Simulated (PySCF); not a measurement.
# C4H5B: core binding energies at several levels of theory, part 2 of 3

PySCF 2.14.0. Atoms count from 0. The steps go on from the part before.

## (6) X-ray photoelectron lines: PBE, X2C

The job: settings as JSON, then the geometry in Å.

```
{"job": {"kind": "xps", "xc": "PBE"}, "charge": 0, "multiplicity": 1}
B     -1.014175     1.225665     0.381661
C     -0.262329    -0.088739     0.032362
C     -0.935787    -1.263668     0.109497
C      1.115727    -0.059276    -0.351566
C      2.284555    -0.001649    -0.673554
H     -2.184704     1.157882     0.677388
H     -0.452136     2.292792     0.367307
H     -1.989303    -1.272599     0.400392
H     -0.462836    -2.226642    -0.110446
H      3.319283     0.050059    -0.957232
```

Method: delta-SCF UKS PBE, pcX-2 on the ionised atom, pcseg-1 elsewhere, spin-free X2C.

Standard output:

```text
ground state, core basis on atom 0 (B), 126 functions
  cycle   1  E = -179.90667620  |g| = 3.92e-01
  cycle   2  E = -179.85895999  |g| = 5.34e-01
  cycle   3  E = -179.93445085  |g| = 2.56e-01
  cycle   4  E = -179.95516510  |g| = 3.91e-02
  cycle   5  E = -179.95539686  |g| = 2.98e-02
  cycle   6  E = -179.95559127  |g| = 1.19e-02
  cycle   7  E = -179.95563295  |g| = 2.37e-03
  cycle   8  E = -179.95563386  |g| = 2.52e-04
  E(ground) = -179.95571382 Eh
hole in B 1s of atom 0
  cycle   1  E = -172.35738245  |g| = 1.16e+00
  cycle   2  E = -170.19485132  |g| = 2.12e+00
  cycle   3  E = -172.53751369  |g| = 6.06e-01
  cycle   4  E = -172.54222373  |g| = 5.72e-01
  cycle   5  E = -172.75450015  |g| = 2.50e-01
  cycle   6  E = -172.77562734  |g| = 1.52e-01
  cycle   7  E = -172.78644966  |g| = 9.74e-02
  cycle   8  E = -172.79256468  |g| = 4.38e-02
  cycle   9  E = -172.79378384  |g| = 2.37e-02
  cycle  10  E = -172.79405258  |g| = 1.60e-02
  cycle  11  E = -172.79424031  |g| = 4.52e-03
  cycle  12  E = -172.79425692  |g| = 6.91e-04
  cycle  13  E = -172.79425664  |g| = 2.18e-04
  E(ion) = -172.79436544 Eh   <S^2> = 1.1701   hole on atom = 1.000   binding energy = 194.870 eV
ground state, core basis on atom 1 (C), 126 functions
  cycle   1  E = -179.96414355  |g| = 7.36e-02
  cycle   2  E = -179.96360185  |g| = 4.94e-02
  cycle   3  E = -179.96242958  |g| = 8.31e-02
  cycle   4  E = -179.96418858  |g| = 1.52e-02
  cycle   5  E = -179.96424251  |g| = 4.18e-03
  cycle   6  E = -179.96424767  |g| = 5.73e-04
  cycle   7  E = -179.96424932  |g| = 1.24e-04
  E(ground) = -179.96443125 Eh
hole in C 1s of atom 1
  cycle   1  E = -168.72724318  |g| = 1.53e+00
  cycle   2  E = -167.32714870  |g| = 2.24e+00
  cycle   3  E = -168.96429622  |g| = 8.01e-01
  cycle   4  E = -169.07055145  |g| = 6.24e-01
  cycle   5  E = -169.26776700  |g| = 2.10e-01
  cycle   6  E = -169.28165763  |g| = 1.36e-01
  cycle   7  E = -169.29323442  |g| = 3.16e-02
  cycle   8  E = -169.29393784  |g| = 6.60e-03
  cycle   9  E = -169.29396569  |g| = 1.50e-03
  cycle  10  E = -169.29396929  |g| = 7.85e-04
  cycle  11  E = -169.29397158  |g| = 3.30e-04
  E(ion) = -169.29413344 Eh   <S^2> = 0.7733   hole on atom = 1.000   binding energy = 290.354 eV
ground state, core basis on atom 2 (C), 126 functions
  cycle   1  E = -179.96317379  |g| = 7.61e-02
  cycle   2  E = -179.96173692  |g| = 7.42e-02
  cycle   3  E = -179.96146918  |g| = 7.84e-02
  cycle   4  E = -179.96332539  |g| = 1.19e-02
  cycle   5  E = -179.96336217  |g| = 3.84e-03
  cycle   6  E = -179.96336596  |g| = 5.53e-04
  cycle   7  E = -179.96336614  |g| = 1.96e-04
  E(ground) = -179.96337085 Eh
hole in C 1s of atom 2
  cycle   1  E = -168.71790123  |g| = 1.52e+00
  cycle   2  E = -166.83674628  |g| = 2.36e+00
  cycle   3  E = -168.96140577  |g| = 7.62e-01
  cycle   4  E = -168.97616614  |g| = 7.07e-01
  cycle   5  E = -169.27199938  |g| = 2.58e-01
  cycle   6  E = -169.30272145  |g| = 9.60e-02
  cycle   7  E = -169.30829627  |g| = 1.63e-02
  cycle   8  E = -169.30841470  |g| = 7.68e-03
  cycle   9  E = -169.30844419  |g| = 3.55e-03
  cycle  10  E = -169.30845388  |g| = 7.04e-04
  cycle  11  E = -169.30845479  |g| = 4.49e-04
  E(ion) = -169.30851551 Eh   <S^2> = 0.7847   hole on atom = 1.000   binding energy = 289.933 eV
ground state, core basis on atom 3 (C), 126 functions
  cycle   1  E = -179.96670969  |g| = 7.57e-02
  cycle   2  E = -179.96549649  |g| = 7.31e-02
  cycle   3  E = -179.96515941  |g| = 8.15e-02
  cycle   4  E = -179.96682205  |g| = 1.55e-02
  cycle   5  E = -179.96688583  |g| = 5.52e-03
  cycle   6  E = -179.96689543  |g| = 4.16e-04
  E(ground) = -179.96720291 Eh
hole in C 1s of atom 3
  cycle   1  E = -168.74840796  |g| = 1.53e+00
  cycle   2  E = -167.28093693  |g| = 2.27e+00
  cycle   3  E = -168.91006664  |g| = 9.28e-01
  cycle   4  E = -169.18850475  |g| = 4.56e-01
  cycle   5  E = -169.28348602  |g| = 1.99e-01
  cycle   6  E = -169.30585052  |g| = 7.93e-02
  cycle   7  E = -169.30902012  |g| = 3.52e-02
  cycle   8  E = -169.30966930  |g| = 7.08e-03
  cycle   9  E = -169.30970410  |g| = 2.32e-03
  cycle  10  E = -169.30971164  |g| = 1.32e-03
  cycle  11  E = -169.30971461  |g| = 5.08e-04
  cycle  12  E = -169.30971555  |g| = 1.55e-04
  E(ion) = -169.31002830 Eh   <S^2> = 0.7823   hole on atom = 1.000   binding energy = 289.996 eV
ground state, core basis on atom 4 (C), 126 functions
  cycle   1  E = -179.96580233  |g| = 7.76e-02
  cycle   2  E = -179.96330316  |g| = 1.02e-01
  cycle   3  E = -179.96420431  |g| = 8.26e-02
  cycle   4  E = -179.96602157  |g| = 6.94e-03
  cycle   5  E = -179.96603428  |g| = 1.90e-03
  cycle   6  E = -179.96603574  |g| = 4.01e-04
  E(ground) = -179.96627109 Eh
hole in C 1s of atom 4
  cycle   1  E = -168.75436115  |g| = 1.52e+00
  cycle   2  E = -166.22514489  |g| = 2.53e+00
  cycle   3  E = -169.11310338  |g| = 5.71e-01
  cycle   4  E = -169.16860157  |g| = 5.36e-01
  cycle   5  E = -169.29841201  |g| = 2.50e-01
  cycle   6  E = -169.32673955  |g| = 7.70e-02
  cycle   7  E = -169.32977411  |g| = 2.73e-02
  cycle   8  E = -169.33007709  |g| = 1.30e-02
  cycle   9  E = -169.33016861  |g| = 3.48e-03
  cycle  10  E = -169.33017761  |g| = 8.67e-04
  cycle  11  E = -169.33017961  |g| = 3.10e-04
  E(ion) = -169.33042078 Eh   <S^2> = 0.7792   hole on atom = 1.000   binding energy = 289.416 eV
```

It took 9.7 s on 1 thread of Intel Xeon 6975P-C, shared host; peak memory 0.48 GiB.

The holes in one table. −ε is the ground-state orbital energy:

```tsv
hole	stands for	environment	ΔSCF (eV)	−ε (eV)	⟨S²⟩
B1s on B0	B0	boron bonded to C, 2 H	194.87 (doubtful)	177.4	1.170
C1s on C1	C1	fully substituted alkene carbon	290.35	269.9	0.773
C1s on C2	C2	terminal =CH2 carbon	289.93	270.1	0.785
C1s on C3	C3	alkyne carbon	290.00	269.4	0.782
C1s on C4	C4	terminal alkyne carbon	289.42	269.2	0.779
```

Doubtful: the ion did not converge, its hole moved, or its ⟨S²⟩ is well above 0.75.

## (7) Core-electron binding energies: HF, X2C

The job, as its differences from that of step 6:

```diff
@@ -1,2 +1,2 @@
-{"job": {"kind": "xps", "xc": "PBE"}, "charge": 0, "multiplicity": 1}
+{"job": {"kind": "xps", "xc": "HF"}, "charge": 0, "multiplicity": 1}
 B     -1.014175     1.225665     0.381661
```

Level: delta-SCF UKS HF, pcX-2 on the ionised atom, pcseg-1 elsewhere, spin-free X2C.

Standard output:

```text
ground state, core basis on atom 0 (B), 126 functions
  cycle   1  E = -178.92568880  |g| = 3.98e-01
  cycle   2  E = -178.98764863  |g| = 1.36e-01
  cycle   3  E = -178.99331234  |g| = 6.68e-02
  cycle   4  E = -178.99468336  |g| = 1.61e-02
  cycle   5  E = -178.99475294  |g| = 4.24e-03
  cycle   6  E = -178.99475916  |g| = 9.71e-04
  cycle   7  E = -178.99475975  |g| = 3.91e-04
  E(ground) = -178.99475975 Eh
hole in B 1s of atom 0
  cycle   1  E = -171.38178888  |g| = 1.14e+00
  cycle   2  E = -171.51363931  |g| = 7.24e-01
  cycle   3  E = -171.76433191  |g| = 2.06e-01
  cycle   4  E = -171.78878981  |g| = 3.60e-02
  cycle   5  E = -171.79107064  |g| = 2.20e-02
  cycle   6  E = -171.79279565  |g| = 1.82e-02
  cycle   7  E = -171.79425692  |g| = 1.82e-02
  cycle   8  E = -171.79482355  |g| = 1.86e-02
  cycle   9  E = -171.79210326  |g| = 1.64e-02
  cycle  10  E = -171.78811931  |g| = 2.18e-02
  cycle  11  E = -171.78795964  |g| = 1.79e-02
  cycle  12  E = -171.78790979  |g| = 8.56e-03
  cycle  13  E = -171.78800847  |g| = 4.20e-03
  cycle  14  E = -171.78804629  |g| = 2.11e-03
  cycle  15  E = -171.78805185  |g| = 2.79e-03
  cycle  16  E = -171.78806566  |g| = 1.77e-03
  cycle  17  E = -171.78808828  |g| = 1.58e-03
  cycle  18  E = -171.78811136  |g| = 1.43e-03
  cycle  19  E = -171.78814733  |g| = 1.20e-03
  cycle  20  E = -171.78818636  |g| = 8.60e-04
  cycle  21  E = -171.78820493  |g| = 4.91e-04
  E(ion) = -171.78820493 Eh   <S^2> = 0.8813   hole on atom = 1.000   binding energy = 196.100 eV
ground state, core basis on atom 1 (C), 126 functions
  cycle   1  E = -179.00573410  |g| = 2.90e-02
  cycle   2  E = -179.00584468  |g| = 6.22e-03
  cycle   3  E = -179.00585153  |g| = 4.57e-03
  cycle   4  E = -179.00585683  |g| = 5.64e-04
  cycle   5  E = -179.00585697  |g| = 1.81e-04
  E(ground) = -179.00585697 Eh
hole in C 1s of atom 1
  cycle   1  E = -167.75180418  |g| = 1.50e+00
  cycle   2  E = -168.03474617  |g| = 8.92e-01
  cycle   3  E = -168.30604752  |g| = 1.69e-01
  cycle   4  E = -168.31835253  |g| = 6.00e-02
  cycle   5  E = -168.32049268  |g| = 2.21e-02
  cycle   6  E = -168.32141997  |g| = 1.58e-02
  cycle   7  E = -168.32236679  |g| = 1.23e-02
  cycle   8  E = -168.32334694  |g| = 1.06e-02
  cycle   9  E = -168.32419223  |g| = 8.76e-03
  cycle  10  E = -168.32518169  |g| = 7.43e-03
  cycle  11  E = -168.32556963  |g| = 6.43e-03
  cycle  12  E = -168.32608357  |g| = 5.27e-03
  cycle  13  E = -168.32654136  |g| = 3.59e-03
  cycle  14  E = -168.32667219  |g| = 2.45e-03
  cycle  15  E = -168.32673986  |g| = 1.51e-03
  cycle  16  E = -168.32675900  |g| = 9.13e-04
  cycle  17  E = -168.32675985  |g| = 6.44e-04
  cycle  18  E = -168.32676380  |g| = 3.68e-04
  E(ion) = -168.32676380 Eh   <S^2> = 1.1791   hole on atom = 1.000   binding energy = 290.593 eV
ground state, core basis on atom 2 (C), 126 functions
  cycle   1  E = -179.00353318  |g| = 2.52e-02
  cycle   2  E = -179.00359090  |g| = 6.89e-03
  cycle   3  E = -179.00359990  |g| = 4.07e-03
  cycle   4  E = -179.00360381  |g| = 5.85e-04
  cycle   5  E = -179.00360392  |g| = 2.51e-04
  E(ground) = -179.00360392 Eh
hole in C 1s of atom 2
  cycle   1  E = -167.72325545  |g| = 1.49e+00
  cycle   2  E = -167.98643195  |g| = 9.62e-01
  cycle   3  E = -168.30861234  |g| = 1.31e-01
  cycle   4  E = -168.31927815  |g| = 3.92e-02
  cycle   5  E = -168.32121649  |g| = 2.61e-02
  cycle   6  E = -168.32281668  |g| = 1.94e-02
  cycle   7  E = -168.32399597  |g| = 1.55e-02
  cycle   8  E = -168.32533495  |g| = 1.35e-02
  cycle   9  E = -168.32726036  |g| = 1.10e-02
  cycle  10  E = -168.32855414  |g| = 8.56e-03
  cycle  11  E = -168.32916318  |g| = 7.24e-03
  cycle  12  E = -168.32975535  |g| = 5.28e-03
  cycle  13  E = -168.33004004  |g| = 3.67e-03
  cycle  14  E = -168.33017537  |g| = 2.67e-03
  cycle  15  E = -168.33018070  |g| = 2.39e-03
  cycle  16  E = -168.33024405  |g| = 1.24e-03
  cycle  17  E = -168.33024945  |g| = 7.02e-04
  cycle  18  E = -168.33025144  |g| = 3.40e-04
  E(ion) = -168.33025144 Eh   <S^2> = 1.2830   hole on atom = 1.000   binding energy = 290.437 eV
ground state, core basis on atom 3 (C), 126 functions
  cycle   1  E = -179.00829775  |g| = 3.27e-02
  cycle   2  E = -179.00843647  |g| = 7.95e-03
  cycle   3  E = -179.00844852  |g| = 5.11e-03
  cycle   4  E = -179.00845484  |g| = 7.42e-04
  cycle   5  E = -179.00845503  |g| = 2.91e-04
  E(ground) = -179.00845503 Eh
hole in C 1s of atom 3
  cycle   1  E = -167.76453067  |g| = 1.50e+00
  cycle   2  E = -167.96929322  |g| = 9.96e-01
  cycle   3  E = -168.29971809  |g| = 2.31e-01
  cycle   4  E = -168.32227933  |g| = 5.72e-02
  cycle   5  E = -168.32483393  |g| = 2.87e-02
  cycle   6  E = -168.32684849  |g| = 2.70e-02
  cycle   7  E = -168.33014723  |g| = 2.57e-02
  cycle   8  E = -168.33665258  |g| = 2.16e-02
  cycle   9  E = -168.34172477  |g| = 1.17e-02
  cycle  10  E = -168.34089123  |g| = 1.58e-02
  cycle  11  E = -168.34179100  |g| = 1.24e-02
  cycle  12  E = -168.34292740  |g| = 9.99e-03
  cycle  13  E = -168.34341743  |g| = 9.27e-03
  cycle  14  E = -168.34371408  |g| = 2.79e-03
  cycle  15  E = -168.34370047  |g| = 3.51e-03
  cycle  16  E = -168.34377837  |g| = 3.67e-04
  cycle  17  E = -168.34377861  |g| = 2.14e-04
  E(ion) = -168.34377861 Eh   <S^2> = 1.5199   hole on atom = 1.000   binding energy = 290.201 eV
ground state, core basis on atom 4 (C), 126 functions
  cycle   1  E = -179.00714711  |g| = 2.57e-02
  cycle   2  E = -179.00719698  |g| = 9.95e-03
  cycle   3  E = -179.00721597  |g| = 5.28e-03
  cycle   4  E = -179.00722247  |g| = 3.55e-04
  E(ground) = -179.00722247 Eh
hole in C 1s of atom 4
  cycle   1  E = -167.77258222  |g| = 1.49e+00
  cycle   2  E = -168.02123254  |g| = 9.59e-01
  cycle   3  E = -168.33072239  |g| = 1.90e-01
  cycle   4  E = -168.34680689  |g| = 5.56e-02
  cycle   5  E = -168.34914003  |g| = 2.72e-02
  cycle   6  E = -168.35086074  |g| = 2.33e-02
  cycle   7  E = -168.35317518  |g| = 1.99e-02
  cycle   8  E = -168.35690163  |g| = 1.38e-02
  cycle   9  E = -168.35831058  |g| = 6.21e-03
  cycle  10  E = -168.35843689  |g| = 5.49e-03
  cycle  11  E = -168.35862688  |g| = 4.58e-03
  cycle  12  E = -168.35889235  |g| = 3.29e-03
  cycle  13  E = -168.35907765  |g| = 1.61e-03
  cycle  14  E = -168.35909853  |g| = 7.28e-04
  cycle  15  E = -168.35910216  |g| = 4.57e-04
  E(ion) = -168.35910216 Eh   <S^2> = 1.2254   hole on atom = 1.000   binding energy = 289.750 eV
```

It took 11 s on 1 thread of Intel Xeon 6975P-C, shared host; peak memory 0.48 GiB.

The holes in one table. −ε is the ground-state orbital energy:

```tsv
hole	stands for	environment	ΔSCF (eV)	−ε (eV)	⟨S²⟩
B1s on B0	B0	boron bonded to C, 2 H	196.10 (doubtful)	207.2	0.881
C1s on C1	C1	fully substituted alkene carbon	290.59 (doubtful)	306.2	1.179
C1s on C2	C2	terminal =CH2 carbon	290.44 (doubtful)	307.0	1.283
C1s on C3	C3	alkyne carbon	290.20 (doubtful)	306.0	1.520
C1s on C4	C4	terminal alkyne carbon	289.75 (doubtful)	305.7	1.225
```

Doubtful: the ion did not converge, its hole moved, or its ⟨S²⟩ is well above 0.75.

## (8) Core holes by ΔSCF: SCAN, X2C

The job, as its differences from that of step 7:

```diff
@@ -1,2 +1,2 @@
-{"job": {"kind": "xps", "xc": "HF"}, "charge": 0, "multiplicity": 1}
+{"job": {"kind": "xps", "basis": "pcX-1"}, "charge": 0, "multiplicity": 1}
 B     -1.014175     1.225665     0.381661
```

Level: delta-SCF UKS SCAN, pcX-1 on the ionised atom, pcseg-1 elsewhere, spin-free X2C.

Standard output:

```text
ground state, core basis on atom 0 (B), 105 functions
  cycle   1  E = -180.04570381  |g| = 3.71e-01
  cycle   2  E = -180.03006890  |g| = 4.21e-01
  cycle   3  E = -180.07906278  |g| = 1.76e-01
  cycle   4  E = -180.08863822  |g| = 2.78e-02
  cycle   5  E = -180.08886538  |g| = 8.89e-03
  cycle   6  E = -180.08889046  |g| = 2.35e-03
  cycle   7  E = -180.08889080  |g| = 2.13e-03
  cycle   8  E = -180.08889197  |g| = 6.47e-04
  cycle   9  E = -180.08889176  |g| = 1.49e-04
  E(ground) = -180.09717916 Eh
hole in B 1s of atom 0
  cycle   1  E = -172.47294701  |g| = 1.15e+00
  cycle   2  E = -170.68879119  |g| = 1.91e+00
  cycle   3  E = -172.65620033  |g| = 5.76e-01
  cycle   4  E = -172.78659246  |g| = 4.08e-01
  cycle   5  E = -172.87162923  |g| = 2.25e-01
  cycle   6  E = -172.89934571  |g| = 5.24e-02
  cycle   7  E = -172.90030260  |g| = 6.60e-02
  cycle   8  E = -172.90315265  |g| = 3.26e-02
  cycle   9  E = -172.90405525  |g| = 1.79e-02
  cycle  10  E = -172.90435009  |g| = 5.90e-03
  cycle  11  E = -172.90437648  |g| = 4.34e-03
  cycle  12  E = -172.90439044  |g| = 1.76e-03
  cycle  13  E = -172.90439616  |g| = 8.67e-04
  cycle  14  E = -172.90439865  |g| = 4.60e-04
  E(ion) = -172.91231385 Eh   <S^2> = 1.3435   hole on atom = 1.000   binding energy = 195.510 eV
ground state, core basis on atom 1 (C), 105 functions
  cycle   1  E = -180.09163910  |g| = 3.21e-02
  cycle   2  E = -180.09121370  |g| = 4.94e-02
  cycle   3  E = -180.09178873  |g| = 1.30e-02
  cycle   4  E = -180.09183284  |g| = 5.64e-03
  cycle   5  E = -180.09184199  |g| = 9.59e-04
  cycle   6  E = -180.09184303  |g| = 5.25e-04
  cycle   7  E = -180.09184200  |g| = 1.07e-04
  E(ground) = -180.09911631 Eh
hole in C 1s of atom 1
  cycle   1  E = -168.82070499  |g| = 1.51e+00
  cycle   2  E = -167.84506954  |g| = 1.96e+00
  cycle   3  E = -169.13084841  |g| = 7.15e-01
  cycle   4  E = -169.26043674  |g| = 4.80e-01
  cycle   5  E = -169.37862756  |g| = 1.53e-01
  cycle   6  E = -169.38685014  |g| = 9.01e-02
  cycle   7  E = -169.39224130  |g| = 1.99e-02
  cycle   8  E = -169.39259083  |g| = 7.56e-03
  cycle   9  E = -169.39275940  |g| = 5.65e-03
  cycle  10  E = -169.39290999  |g| = 5.30e-03
  cycle  11  E = -169.39304954  |g| = 5.01e-03
  cycle  12  E = -169.39324420  |g| = 4.32e-03
  cycle  13  E = -169.39328005  |g| = 2.10e-03
  cycle  14  E = -169.39330268  |g| = 2.38e-03
  cycle  15  E = -169.39330988  |g| = 8.13e-04
  cycle  16  E = -169.39331146  |g| = 6.89e-04
  cycle  17  E = -169.39331017  |g| = 5.80e-04
  cycle  18  E = -169.39331138  |g| = 1.53e-04
  E(ion) = -169.39892801 Eh   <S^2> = 0.8981   hole on atom = 1.000   binding energy = 291.167 eV
ground state, core basis on atom 2 (C), 105 functions
  cycle   1  E = -180.09041674  |g| = 5.27e-02
  cycle   2  E = -180.08712028  |g| = 1.18e-01
  cycle   3  E = -180.09105119  |g| = 1.18e-02
  cycle   4  E = -180.09109022  |g| = 5.76e-03
  cycle   5  E = -180.09109666  |g| = 3.92e-03
  cycle   6  E = -180.09110071  |g| = 6.44e-04
  cycle   7  E = -180.09110157  |g| = 1.26e-04
  E(ground) = -180.09787222 Eh
hole in C 1s of atom 2
  cycle   1  E = -168.80955675  |g| = 1.50e+00
  cycle   2  E = -167.39795283  |g| = 2.09e+00
  cycle   3  E = -169.09613424  |g| = 7.15e-01
  cycle   4  E = -169.18904571  |g| = 5.70e-01
  cycle   5  E = -169.37912235  |g| = 2.22e-01
  cycle   6  E = -169.40429354  |g| = 6.27e-02
  cycle   7  E = -169.40703373  |g| = 1.24e-02
  cycle   8  E = -169.40722497  |g| = 6.63e-03
  cycle   9  E = -169.40731300  |g| = 6.53e-03
  cycle  10  E = -169.40738782  |g| = 3.26e-03
  cycle  11  E = -169.40745239  |g| = 2.27e-03
  cycle  12  E = -169.40746669  |g| = 9.58e-04
  cycle  13  E = -169.40746864  |g| = 4.72e-04
  E(ion) = -169.41334497 Eh   <S^2> = 0.8551   hole on atom = 1.000   binding energy = 290.741 eV
ground state, core basis on atom 3 (C), 105 functions
  cycle   1  E = -180.09135304  |g| = 4.94e-02
  cycle   2  E = -180.08848449  |g| = 1.10e-01
  cycle   3  E = -180.09192671  |g| = 1.31e-02
  cycle   4  E = -180.09196087  |g| = 7.15e-03
  cycle   5  E = -180.09197005  |g| = 4.58e-03
  cycle   6  E = -180.09197699  |g| = 4.93e-04
  E(ground) = -180.09976877 Eh
hole in C 1s of atom 3
  cycle   1  E = -168.84038205  |g| = 1.51e+00
  cycle   2  E = -167.78743610  |g| = 2.00e+00
  cycle   3  E = -169.04024236  |g| = 8.80e-01
  cycle   4  E = -169.33087857  |g| = 3.47e-01
  cycle   5  E = -169.38946095  |g| = 1.51e-01
  cycle   6  E = -169.40342815  |g| = 5.89e-02
  cycle   7  E = -169.40562680  |g| = 2.32e-02
  cycle   8  E = -169.40621960  |g| = 1.09e-02
  cycle   9  E = -169.40659782  |g| = 7.99e-03
  cycle  10  E = -169.40687388  |g| = 4.73e-03
  cycle  11  E = -169.40694216  |g| = 2.79e-03
  cycle  12  E = -169.40696681  |g| = 1.32e-03
  cycle  13  E = -169.40697373  |g| = 8.10e-04
  cycle  14  E = -169.40697766  |g| = 3.86e-04
  E(ion) = -169.41297636 Eh   <S^2> = 0.8855   hole on atom = 1.000   binding energy = 290.802 eV
ground state, core basis on atom 4 (C), 105 functions
  cycle   1  E = -180.09201952  |g| = 6.40e-02
  cycle   2  E = -180.08440347  |g| = 1.80e-01
  cycle   3  E = -180.09299131  |g| = 9.17e-03
  cycle   4  E = -180.09300931  |g| = 5.48e-03
  cycle   5  E = -180.09301697  |g| = 2.33e-03
  cycle   6  E = -180.09301814  |g| = 5.76e-04
  cycle   7  E = -180.09301795  |g| = 6.07e-05
  E(ground) = -180.10050423 Eh
hole in C 1s of atom 4
  cycle   1  E = -168.84973236  |g| = 1.50e+00
  cycle   2  E = -167.35999533  |g| = 2.10e+00
  cycle   3  E = -169.20360700  |g| = 6.12e-01
  cycle   4  E = -169.34727634  |g| = 3.55e-01
  cycle   5  E = -169.41760898  |g| = 1.28e-01
  cycle   6  E = -169.42575044  |g| = 6.38e-02
  cycle   7  E = -169.42812763  |g| = 2.06e-02
  cycle   8  E = -169.42842320  |g| = 1.35e-02
  cycle   9  E = -169.42858570  |g| = 6.68e-03
  cycle  10  E = -169.42870872  |g| = 4.88e-03
  cycle  11  E = -169.42875096  |g| = 1.56e-03
  cycle  12  E = -169.42875635  |g| = 5.95e-04
  cycle  13  E = -169.42875729  |g| = 3.27e-04
  E(ion) = -169.43488007 Eh   <S^2> = 0.8378   hole on atom = 1.000   binding energy = 290.226 eV
```

Wall time 13 s (1 thread of Intel Xeon 6975P-C, shared host); peak memory 0.48 GiB.

Binding energies by hole, beside the orbital energy of the ground state; the difference holds orbital relaxation and, for a density functional, its self-interaction error:

```tsv
hole	stands for	environment	ΔSCF (eV)	−ε (eV)	⟨S²⟩
B1s on B0	B0	boron bonded to C, 2 H	195.51 (doubtful)	180.3	1.343
C1s on C1	C1	fully substituted alkene carbon	291.17 (doubtful)	274.3	0.898
C1s on C2	C2	terminal =CH2 carbon	290.74 (doubtful)	274.6	0.855
C1s on C3	C3	alkyne carbon	290.80 (doubtful)	273.8	0.885
C1s on C4	C4	terminal alkyne carbon	290.23	273.6	0.838
```

Doubtful: the ion did not converge, its hole moved, or its ⟨S²⟩ is well above 0.75. Rows just under that mark are hardly safer.

(Continued in part 3 of 3.)
